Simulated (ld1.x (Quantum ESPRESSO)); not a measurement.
# A PAW potential for Cr, from input to tests, part 2 of 2

Aim: build the potential from the settings below, then test how well it stands in for the atom: other configurations, scattering, ghost states and the plane-wave cutoff that it needs.

ld1.x (Quantum ESPRESSO) 7.5; LDA (PZ), scalar-relativistic. Earlier steps stand in the parts before.

**3. Configuration tests**

File Cr.test.in:

```
 &input
   title='Cr', zed=24., rel=1, dft='PZ', iswitch=2,
   config='[Ar] 3d5 4s1 4p0'
 /
 &test
   file_pseudo='Cr.UPF', nconf=10,
   configts(1)='3s2 3p6 3d5 4s1 4p0',
   configts(2)='3s2 3p6 3d5 4s0 4p0',
   configts(3)='3s2 3p6 3d4 4s0 4p0',
   configts(4)='3s2 3p6 3d3 4s0 4p0',
   configts(5)='3s2 3p6 3d4 4s1 4p1',
   configts(6)='3s2 3p6 3d5 4s0.5 4p0',
   configts(7)='3s2 3p6 3d5 4s0 4p1',
   configts(8)='3s2 3p6 3d6 4s0 4p0',
   configts(9)='3s2 3p6 3d5 4s1 4p0', lsdts(9)=1,
   configts(10)='3s2 3p6 3d5 4s0 4p0', lsdts(10)=1
 /
```

On the command line:

```sh
ld1.x < Cr.test.in > Cr.test.out
```

Cr.test.out, the pseudopotential blocks:

```text
     ---------------------- Testing the pseudopotential ----------------------

     Cr
     scalar relativistic calculation

     atomic number is 24.00   valence charge is 14.00
     dft =SLA  PZ   NOGX NOGC   lsd =0 sic =0 latt =0  beta=0.20 tr2=1.0E-14
     mesh =1183 r(mesh) =  99.18097 xmin = -7.00 dx = 0.01250

     n l     nl             e AE (Ry)        e PS (Ry)    De AE-PS (Ry)
     1 0     3S   1( 2.00)       -5.40654       -5.40655        0.00000
     2 1     3P   1( 6.00)       -3.33304       -3.33305        0.00001
     3 2     3D   1( 5.00)       -0.23010       -0.23011        0.00000
     2 0     4S   1( 1.00)       -0.30859       -0.30860        0.00001
     3 1     4P   1( 0.00)       -0.07955       -0.07955        0.00001

     eps = 9.8E-15  iter =  8

     Etot =   -2096.955018 Ry,   -1048.477509 Ha,  -28530.526465 eV
     Etotps =  -243.353050 Ry,    -121.676525 Ha,   -3310.986914 eV

     Ekin =     200.542212 Ry,     100.271106 Ha,    2728.515789 eV
     Encl =    -498.138649 Ry,    -249.069325 Ha,   -6777.521596 eV
     Ehrt =     147.276261 Ry,      73.638130 Ha,    2003.795608 eV
     Ecxc =     -93.032873 Ry,     -46.516436 Ha,   -1265.776716 eV
     (Ecc =     -28.614960 Ry,     -14.307480 Ha,    -389.326364 eV)

     ---------------------- End of pseudopotential test ----------------------

     ---------------------- Testing the pseudopotential ----------------------

     Cr
     scalar relativistic calculation

     atomic number is 24.00   valence charge is 14.00
     dft =SLA  PZ   NOGX NOGC   lsd =0 sic =0 latt =0  beta=0.20 tr2=1.0E-14
     mesh =1183 r(mesh) =  99.18097 xmin = -7.00 dx = 0.01250

     n l     nl             e AE (Ry)        e PS (Ry)    De AE-PS (Ry)
     1 0     3S   1( 2.00)       -5.92655       -5.92658        0.00004
     2 1     3P   1( 6.00)       -3.85563       -3.85556       -0.00007
     3 2     3D   1( 5.00)       -0.74693       -0.74695        0.00002
     2 0     4S   1( 0.00)       -0.74880       -0.74881        0.00002
     3 1     4P   1( 0.00)       -0.44851       -0.44849       -0.00002

     eps = 4.7E-15  iter = 12

     Etot =   -2096.430209 Ry,   -1048.215105 Ha,  -28523.386080 eV
     Etotps =  -242.828170 Ry,    -121.414085 Ha,   -3303.845557 eV
     dEtot_ae =       0.524809 Ry
     dEtot_ps =       0.524880 Ry,   Delta E=      -0.000071 Ry

     Ekin =     199.960296 Ry,      99.980148 Ha,    2720.598422 eV
     Encl =    -490.244794 Ry,    -245.122397 Ha,   -6670.120227 eV
     Ehrt =     140.225254 Ry,      70.112627 Ha,    1907.861777 eV
     Ecxc =     -92.768925 Ry,     -46.384463 Ha,   -1262.185528 eV
     (Ecc =     -28.614960 Ry,     -14.307480 Ha,    -389.326364 eV)

     ---------------------- End of pseudopotential test ----------------------

     ---------------------- Testing the pseudopotential ----------------------

     Cr
     scalar relativistic calculation

     atomic number is 24.00   valence charge is 14.00
     dft =SLA  PZ   NOGX NOGC   lsd =0 sic =0 latt =0  beta=0.20 tr2=1.0E-14
     mesh =1183 r(mesh) =  99.18097 xmin = -7.00 dx = 0.01250

     n l     nl             e AE (Ry)        e PS (Ry)    De AE-PS (Ry)
     1 0     3S   1( 2.00)       -6.96656       -6.96611       -0.00044
     2 1     3P   1( 6.00)       -4.88315       -4.88315        0.00000
     3 2     3D   1( 4.00)       -1.70088       -1.70048       -0.00040
     2 0     4S   1( 0.00)       -1.37919       -1.37903       -0.00016
     3 1     4P   1( 0.00)       -0.98866       -0.98942        0.00075

     eps = 1.8E-16  iter = 11

     Etot =   -2095.229013 Ry,   -1047.614506 Ha,  -28507.042973 eV
     Etotps =  -241.627095 Ry,    -120.813547 Ha,   -3287.504101 eV
     dEtot_ae =       1.726005 Ry
     dEtot_ps =       1.725955 Ry,   Delta E=       0.000050 Ry

     Ekin =     198.985523 Ry,      99.492761 Ha,    2707.335959 eV
     Encl =    -476.113773 Ry,    -238.056887 Ha,   -6477.857894 eV
     Ehrt =     127.454459 Ry,      63.727229 Ha,    1734.106255 eV
     Ecxc =     -91.953303 Ry,     -45.976651 Ha,   -1251.088422 eV
     (Ecc =     -28.614960 Ry,     -14.307480 Ha,    -389.326364 eV)

     ---------------------- End of pseudopotential test ----------------------

     ---------------------- Testing the pseudopotential ----------------------

     Cr
     scalar relativistic calculation

     atomic number is 24.00   valence charge is 14.00
     dft =SLA  PZ   NOGX NOGC   lsd =0 sic =0 latt =0  beta=0.20 tr2=1.0E-14
     mesh =1183 r(mesh) =  99.18097 xmin = -7.00 dx = 0.01250

     n l     nl             e AE (Ry)        e PS (Ry)    De AE-PS (Ry)
     1 0     3S   1( 2.00)       -8.25534       -8.25280       -0.00254
     2 1     3P   1( 6.00)       -6.15181       -6.15125       -0.00056
     3 2     3D   1( 3.00)       -2.89523       -2.89217       -0.00306
     2 0     4S   1( 0.00)       -2.12846       -2.12656       -0.00190
     3 1     4P   1( 0.00)       -1.65555       -1.66279        0.00723  !

     eps = 4.6E-15  iter = 12

     Etot =   -2092.948658 Ry,   -1046.474329 Ha,  -28476.017156 eV
     Etotps =  -239.348129 Ry,    -119.674064 Ha,   -3256.497192 eV
     dEtot_ae =       4.006360 Ry
     dEtot_ps =       4.004921 Ry,   Delta E=       0.001440 Ry

     Ekin =     196.922312 Ry,      98.461156 Ha,    2679.264540 eV
     Encl =    -458.198496 Ry,    -229.099248 Ha,   -6234.108121 eV
     Ehrt =     112.774989 Ry,      56.387495 Ha,    1534.381895 eV
     Ecxc =     -90.846934 Ry,     -45.423467 Ha,   -1236.035507 eV
     (Ecc =     -28.614960 Ry,     -14.307480 Ha,    -389.326364 eV)

     ---------------------- End of pseudopotential test ----------------------

     ---------------------- Testing the pseudopotential ----------------------

     Cr
     scalar relativistic calculation

     atomic number is 24.00   valence charge is 14.00
     dft =SLA  PZ   NOGX NOGC   lsd =0 sic =0 latt =0  beta=0.20 tr2=1.0E-14
     mesh =1183 r(mesh) =  99.18097 xmin = -7.00 dx = 0.01250

     n l     nl             e AE (Ry)        e PS (Ry)    De AE-PS (Ry)
     1 0     3S   1( 2.00)       -5.80892       -5.80820       -0.00072
     2 1     3P   1( 6.00)       -3.72531       -3.72522       -0.00008
     3 2     3D   1( 4.00)       -0.56318       -0.56254       -0.00064
     2 0     4S   1( 1.00)       -0.44106       -0.44089       -0.00017
     3 1     4P   1( 1.00)       -0.16360       -0.16367        0.00007

     eps = 2.0E-15  iter = 20

     Etot =   -2096.689536 Ry,   -1048.344768 Ha,  -28526.914408 eV
     Etotps =  -243.087827 Ry,    -121.543913 Ha,   -3307.378369 eV
     dEtot_ae =       0.265481 Ry
     dEtot_ps =       0.265223 Ry,   Delta E=       0.000258 Ry

     Ekin =     200.487060 Ry,     100.243530 Ha,    2727.765409 eV
     Encl =    -493.283047 Ry,    -246.641524 Ha,   -6711.457767 eV
     Ehrt =     142.318370 Ry,      71.159185 Ha,    1936.340073 eV
     Ecxc =     -92.610209 Ry,     -46.305105 Ha,   -1260.026085 eV
     (Ecc =     -28.614960 Ry,     -14.307480 Ha,    -389.326364 eV)

     ---------------------- End of pseudopotential test ----------------------

     ---------------------- Testing the pseudopotential ----------------------

     Cr
     scalar relativistic calculation

     atomic number is 24.00   valence charge is 14.00
     dft =SLA  PZ   NOGX NOGC   lsd =0 sic =0 latt =0  beta=0.20 tr2=1.0E-14
     mesh =1183 r(mesh) =  99.18097 xmin = -7.00 dx = 0.01250

     n l     nl             e AE (Ry)        e PS (Ry)    De AE-PS (Ry)
     1 0     3S   1( 2.00)       -5.65280       -5.65282        0.00001
     2 1     3P   1( 6.00)       -3.58061       -3.58056       -0.00005
     3 2     3D   1( 5.00)       -0.47606       -0.47606        0.00000
     2 0     4S   1( 0.50)       -0.52289       -0.52290        0.00001
     3 1     4P   1( 0.00)       -0.25722       -0.25721       -0.00001

     eps = 7.5E-15  iter = 12

     Etot =   -2096.747878 Ry,   -1048.373939 Ha,  -28527.708181 eV
     Etotps =  -243.145879 Ry,    -121.572939 Ha,   -3308.168211 eV
     dEtot_ae =       0.207140 Ry
     dEtot_ps =       0.207171 Ry,   Delta E=      -0.000031 Ry

     Ekin =     200.309594 Ry,     100.154797 Ha,    2725.350870 eV
     Encl =    -494.424094 Ry,    -247.212047 Ha,   -6726.982502 eV
     Ehrt =     143.871721 Ry,      71.935861 Ha,    1957.474491 eV
     Ecxc =     -92.903100 Ry,     -46.451550 Ha,   -1264.011070 eV
     (Ecc =     -28.614960 Ry,     -14.307480 Ha,    -389.326364 eV)

     ---------------------- End of pseudopotential test ----------------------

     ---------------------- Testing the pseudopotential ----------------------

     Cr
     scalar relativistic calculation

     atomic number is 24.00   valence charge is 14.00
     dft =SLA  PZ   NOGX NOGC   lsd =0 sic =0 latt =0  beta=0.20 tr2=1.0E-14
     mesh =1183 r(mesh) =  99.18097 xmin = -7.00 dx = 0.01250

     n l     nl             e AE (Ry)        e PS (Ry)    De AE-PS (Ry)
     1 0     3S   1( 2.00)       -5.50935       -5.50932       -0.00003
     2 1     3P   1( 6.00)       -3.43681       -3.43686        0.00004
     3 2     3D   1( 5.00)       -0.32981       -0.32978       -0.00003
     2 0     4S   1( 0.00)       -0.37890       -0.37892        0.00001
     3 1     4P   1( 1.00)       -0.13573       -0.13573        0.00000

     eps = 1.2E-15  iter =  9

     Etot =   -2096.719564 Ry,   -1048.359782 Ha,  -28527.322957 eV
     Etotps =  -243.117561 Ry,    -121.558781 Ha,   -3307.782935 eV
     dEtot_ae =       0.235453 Ry
     dEtot_ps =       0.235488 Ry,   Delta E=      -0.000035 Ry

     Ekin =     200.277301 Ry,     100.138650 Ha,    2724.911491 eV
     Encl =    -496.303287 Ry,    -248.151644 Ha,   -6752.550220 eV
     Ehrt =     145.865089 Ry,      72.932545 Ha,    1984.595643 eV
     Ecxc =     -92.956664 Ry,     -46.478332 Ha,   -1264.739849 eV
     (Ecc =     -28.614960 Ry,     -14.307480 Ha,    -389.326364 eV)

     ---------------------- End of pseudopotential test ----------------------

     ---------------------- Testing the pseudopotential ----------------------

     Cr
     scalar relativistic calculation

     atomic number is 24.00   valence charge is 14.00
     dft =SLA  PZ   NOGX NOGC   lsd =0 sic =0 latt =0  beta=0.20 tr2=1.0E-14
     mesh =1183 r(mesh) =  99.18097 xmin = -7.00 dx = 0.01250

     n l     nl             e AE (Ry)        e PS (Ry)    De AE-PS (Ry)
     1 0     3S   1( 2.00)       -5.24064       -5.24102        0.00039
     2 1     3P   1( 6.00)       -3.17306       -3.17331        0.00025
     3 2     3D   1( 6.00)       -0.11077       -0.11103        0.00027
     2 0     4S   1( 0.00)       -0.27508       -0.27526        0.00018
     3 1     4P   1( 0.00)       -0.06862       -0.06883        0.00021

     eps = 9.7E-15  iter = 17

     Etot =   -2096.828252 Ry,   -1048.414126 Ha,  -28528.801727 eV
     Etotps =  -243.226244 Ry,    -121.613122 Ha,   -3309.261629 eV
     dEtot_ae =       0.126766 Ry
     dEtot_ps =       0.126806 Ry,   Delta E=      -0.000040 Ry

     Ekin =     200.226645 Ry,     100.113322 Ha,    2724.222284 eV
     Encl =    -499.532462 Ry,    -249.766231 Ha,   -6796.485383 eV
     Ehrt =     149.298978 Ry,      74.649489 Ha,    2031.316072 eV
     Ecxc =     -93.219404 Ry,     -46.609702 Ha,   -1268.314602 eV
     (Ecc =     -28.614960 Ry,     -14.307480 Ha,    -389.326364 eV)

     ---------------------- End of pseudopotential test ----------------------

     ---------------------- Testing the pseudopotential ----------------------

     Cr
     scalar relativistic calculation

     atomic number is 24.00   valence charge is 14.00
     dft =SLA  PZ   NOGX NOGC   lsd =1 sic =0 latt =0  beta=0.20 tr2=1.0E-14
     mesh =1183 r(mesh) =  99.18097 xmin = -7.00 dx = 0.01250

     n l     nl             e AE (Ry)        e PS (Ry)    De AE-PS (Ry)
     1 0     3S   1( 1.00)       -5.46263       -5.46263        0.00001
     2 1     3P   1( 3.00)       -3.38889       -3.38874       -0.00015
     3 2     3D   1( 5.00)       -0.28428       -0.28422       -0.00006
     2 0     4S   1( 1.00)       -0.34128       -0.34132        0.00004
     3 1     4P   1( 0.00)       -0.09581       -0.09580       -0.00002
     1 0     3S   2( 1.00)       -5.16336       -5.16342        0.00006
     2 1     3P   2( 3.00)       -3.09374       -3.09363       -0.00011
     3 2     3D   2( 0.00)       -0.01737       -0.01752        0.00015
     2 0     4S   2( 0.00)       -0.17615       -0.17618        0.00003
     3 1     4P   2( 0.00)       -0.01194       -0.01198        0.00004

     eps = 7.8E-16  iter = 11

     Etot =   -2097.316373 Ry,   -1048.658186 Ha,  -28535.442951 eV
     Etotps =  -243.714152 Ry,    -121.857076 Ha,   -3315.899965 eV
     dEtot_ae =      -0.361355 Ry
     dEtot_ps =      -0.361103 Ry,   Delta E=      -0.000252 Ry

     Ekin =     200.966674 Ry,     100.483337 Ha,    2734.290892 eV
     Encl =    -499.445252 Ry,    -249.722626 Ha,   -6795.298830 eV
     Ehrt =     148.260698 Ry,      74.130349 Ha,    2017.189563 eV
     Ecxc =     -93.496272 Ry,     -46.748136 Ha,   -1272.081590 eV
     (Ecc =     -28.614960 Ry,     -14.307480 Ha,    -389.326364 eV)

     ---------------------- End of pseudopotential test ----------------------

     ---------------------- Testing the pseudopotential ----------------------

     Cr
     scalar relativistic calculation

     atomic number is 24.00   valence charge is 14.00
     dft =SLA  PZ   NOGX NOGC   lsd =1 sic =0 latt =0  beta=0.20 tr2=1.0E-14
     mesh =1183 r(mesh) =  99.18097 xmin = -7.00 dx = 0.01250

     n l     nl             e AE (Ry)        e PS (Ry)    De AE-PS (Ry)
     1 0     3S   1( 1.00)       -6.00051       -6.00061        0.00010
     2 1     3P   1( 3.00)       -3.92903       -3.92890       -0.00013
     3 2     3D   1( 5.00)       -0.81508       -0.81507       -0.00000
     2 0     4S   1( 0.00)       -0.78081       -0.78094        0.00014
     3 1     4P   1( 0.00)       -0.46685       -0.46687        0.00001
     1 0     3S   2( 1.00)       -5.69465       -5.69488        0.00022
     2 1     3P   2( 3.00)       -3.62875       -3.62872       -0.00004
     3 2     3D   2( 0.00)       -0.54911       -0.54937        0.00026
     2 0     4S   2( 0.00)       -0.64422       -0.64431        0.00009
     3 1     4P   2( 0.00)       -0.37645       -0.37645       -0.00001

     eps = 4.0E-15  iter = 14

     Etot =   -2096.757680 Ry,   -1048.378840 Ha,  -28527.841550 eV
     Etotps =  -243.155309 Ry,    -121.577655 Ha,   -3308.296516 eV
     dEtot_ae =       0.197338 Ry
     dEtot_ps =       0.197741 Ry,   Delta E=      -0.000403 Ry

     Ekin =     200.337177 Ry,     100.168588 Ha,    2725.726150 eV
     Encl =    -491.301431 Ry,    -245.650715 Ha,   -6684.496496 eV
     Ehrt =     141.000254 Ry,      70.500127 Ha,    1918.406186 eV
     Ecxc =     -93.191309 Ry,     -46.595655 Ha,   -1267.932357 eV
     (Ecc =     -28.614960 Ry,     -14.307480 Ha,    -389.326364 eV)

     ---------------------- End of pseudopotential test ----------------------
```

Energies count from the reference configuration 3s2 3p6 3d5 4s1 4p0; the error is all-electron less pseudo. Spin-polarised rows fill open shells by Hund's rule and count from the unpolarised reference.

| valence configuration | charge | ΔE all-electron (eV) | error AE − PS (meV) |
| --- | --- | --- | --- |
| 3s2 3p6 3d5 4s0 4p0 | +1 | 7.140 | -1.0 |
| 3s2 3p6 3d4 4s0 4p0 | +2 | 23.483 | +0.7 |
| 3s2 3p6 3d3 4s0 4p0 | +3 | 54.509 | +20 |
| 3s2 3p6 3d4 4s1 4p1 | 0 | 3.612 | +3.5 |
| 3s2 3p6 3d5 4s0.5 4p0 | +0.5 | 2.818 | -0.4 |
| 3s2 3p6 3d5 4s0 4p1 | 0 | 3.204 | -0.5 |
| 3s2 3p6 3d6 4s0 4p0 | 0 | 1.725 | -0.5 |
| 3s2 3p6 3d5 4s1 4p0 (spin-polarised) | 0 | -4.916 | -3.4 |
| 3s2 3p6 3d5 4s0 4p0 (spin-polarised) | +1 | 2.685 | -5.5 |

**4. Does it scatter like the atom?**

Taken from the files of the generation run. The phase is arctan(r·u′/u) with u = r·R, unwrapped, with energies in Ry. A pole is an energy at which the radial function vanishes at the test radius. The pseudo phase is shifted by a multiple of π to meet the all-electron one at the reference energy. Levels narrower than the energy grid can be missing from the poles. Left out: s, where the overlap operator is not positive , so their phases aren't trusted. The last column is the largest difference on the grid between −1 and +1 Ry.

| channel | radius (bohr) | reference (Ry) | poles AE | poles PS | window around the reference with phases within 0.05 rad (Ry) | largest difference near zero (rad) |
| --- | --- | --- | --- | --- | --- | --- |
| p | 1.90 | -0.08 | -2.99 | -2.99 | below 1.8 | 0.002 |
| d | 1.90 | -0.23 | 0.55 | 0.55 | the whole range | 0.000 |

Phases (rad) along the scan:

| E (Ry) | p AE | p PS | d AE | d PS |
| --- | --- | --- | --- | --- |
| -7.00 | 1.344 | 1.343 | 1.373 | 1.373 |
| -6.48 | 1.330 | 1.329 | 1.365 | 1.365 |
| -5.96 | 1.311 | 1.310 | 1.357 | 1.357 |
| -5.44 | 1.286 | 1.284 | 1.346 | 1.346 |
| -4.92 | 1.246 | 1.244 | 1.334 | 1.335 |
| -4.40 | 1.166 | 1.164 | 1.320 | 1.320 |
| -3.88 | 0.875 | 0.872 | 1.303 | 1.303 |
| -3.36 | -1.195 | -1.195 | 1.281 | 1.281 |
| -2.84 | -1.627 | -1.628 | 1.252 | 1.252 |
| -2.32 | -1.730 | -1.731 | 1.212 | 1.212 |
| -1.80 | -1.788 | -1.789 | 1.147 | 1.146 |
| -1.28 | -1.836 | -1.836 | 1.020 | 1.020 |
| -0.76 | -1.885 | -1.885 | 0.645 | 0.644 |
| -0.24 | -1.942 | -1.942 | -0.768 | -0.768 |
| 0.28 | -2.016 | -2.016 | -1.452 | -1.452 |
| 0.80 | -2.123 | -2.125 | -1.646 | -1.646 |
| 1.32 | -2.291 | -2.303 | -1.752 | -1.752 |
| 1.84 | -2.583 | -2.631 | -1.839 | -1.839 |
| 2.36 | -3.075 | -3.220 | -1.933 | -1.933 |
| 2.88 | -3.647 | -3.855 | -2.060 | -2.059 |
| 3.40 | -4.041 | -4.235 | -2.265 | -2.260 |
| 3.92 | -4.265 | -4.444 | -2.647 | -2.631 |
| 4.44 | -4.398 | -4.578 | -3.292 | -3.257 |
| 4.96 | -4.484 | -4.684 | -3.879 | -3.845 |

**5. Plane-wave convergence, by spherical Bessel functions**

This step uses the generator's waves and projectors in a separate script. Basis: spherical Bessel functions vanishing at 20 bohr, q² up to the cutoff; potential fixed at the reference.

No cutoffs are read. The overlap operator is not positive in s (lowest eigenvalue -0.024), so the test is not defined there. The ghost test is not conclusive.

**6. Outcome**

This closing draws on all 2 parts.

| quantity | value |
| --- | --- |
| cutoffs | not determined |
| bound ghosts | not determined |
| largest test error (AE − PS), unpolarised tests | +20 meV, for 3s2 3p6 3d3 4s0 4p0 |
| largest phase difference near zero energy, channels read | 0.002 rad |
| lowest eigenvalue of the overlap (Bessel basis) | -0.024 (s) |

The overlap operator is not positive definite in s, so a plane-wave run would break down once the basis is large enough. By total energies transferability is good: the largest error is 20 meV on 54.5 eV, for 3s2 3p6 3d3 4s0 4p0. No cutoffs are read. Ghosts could not be judged. Near zero energy the phases of the channels with partial waves that could be evaluated agree within 0.002 rad. All of this concerns the isolated atom, not yet a solid.

Timing: the run behind this took 4.8 s (wall time) on one thread (processor not recorded).
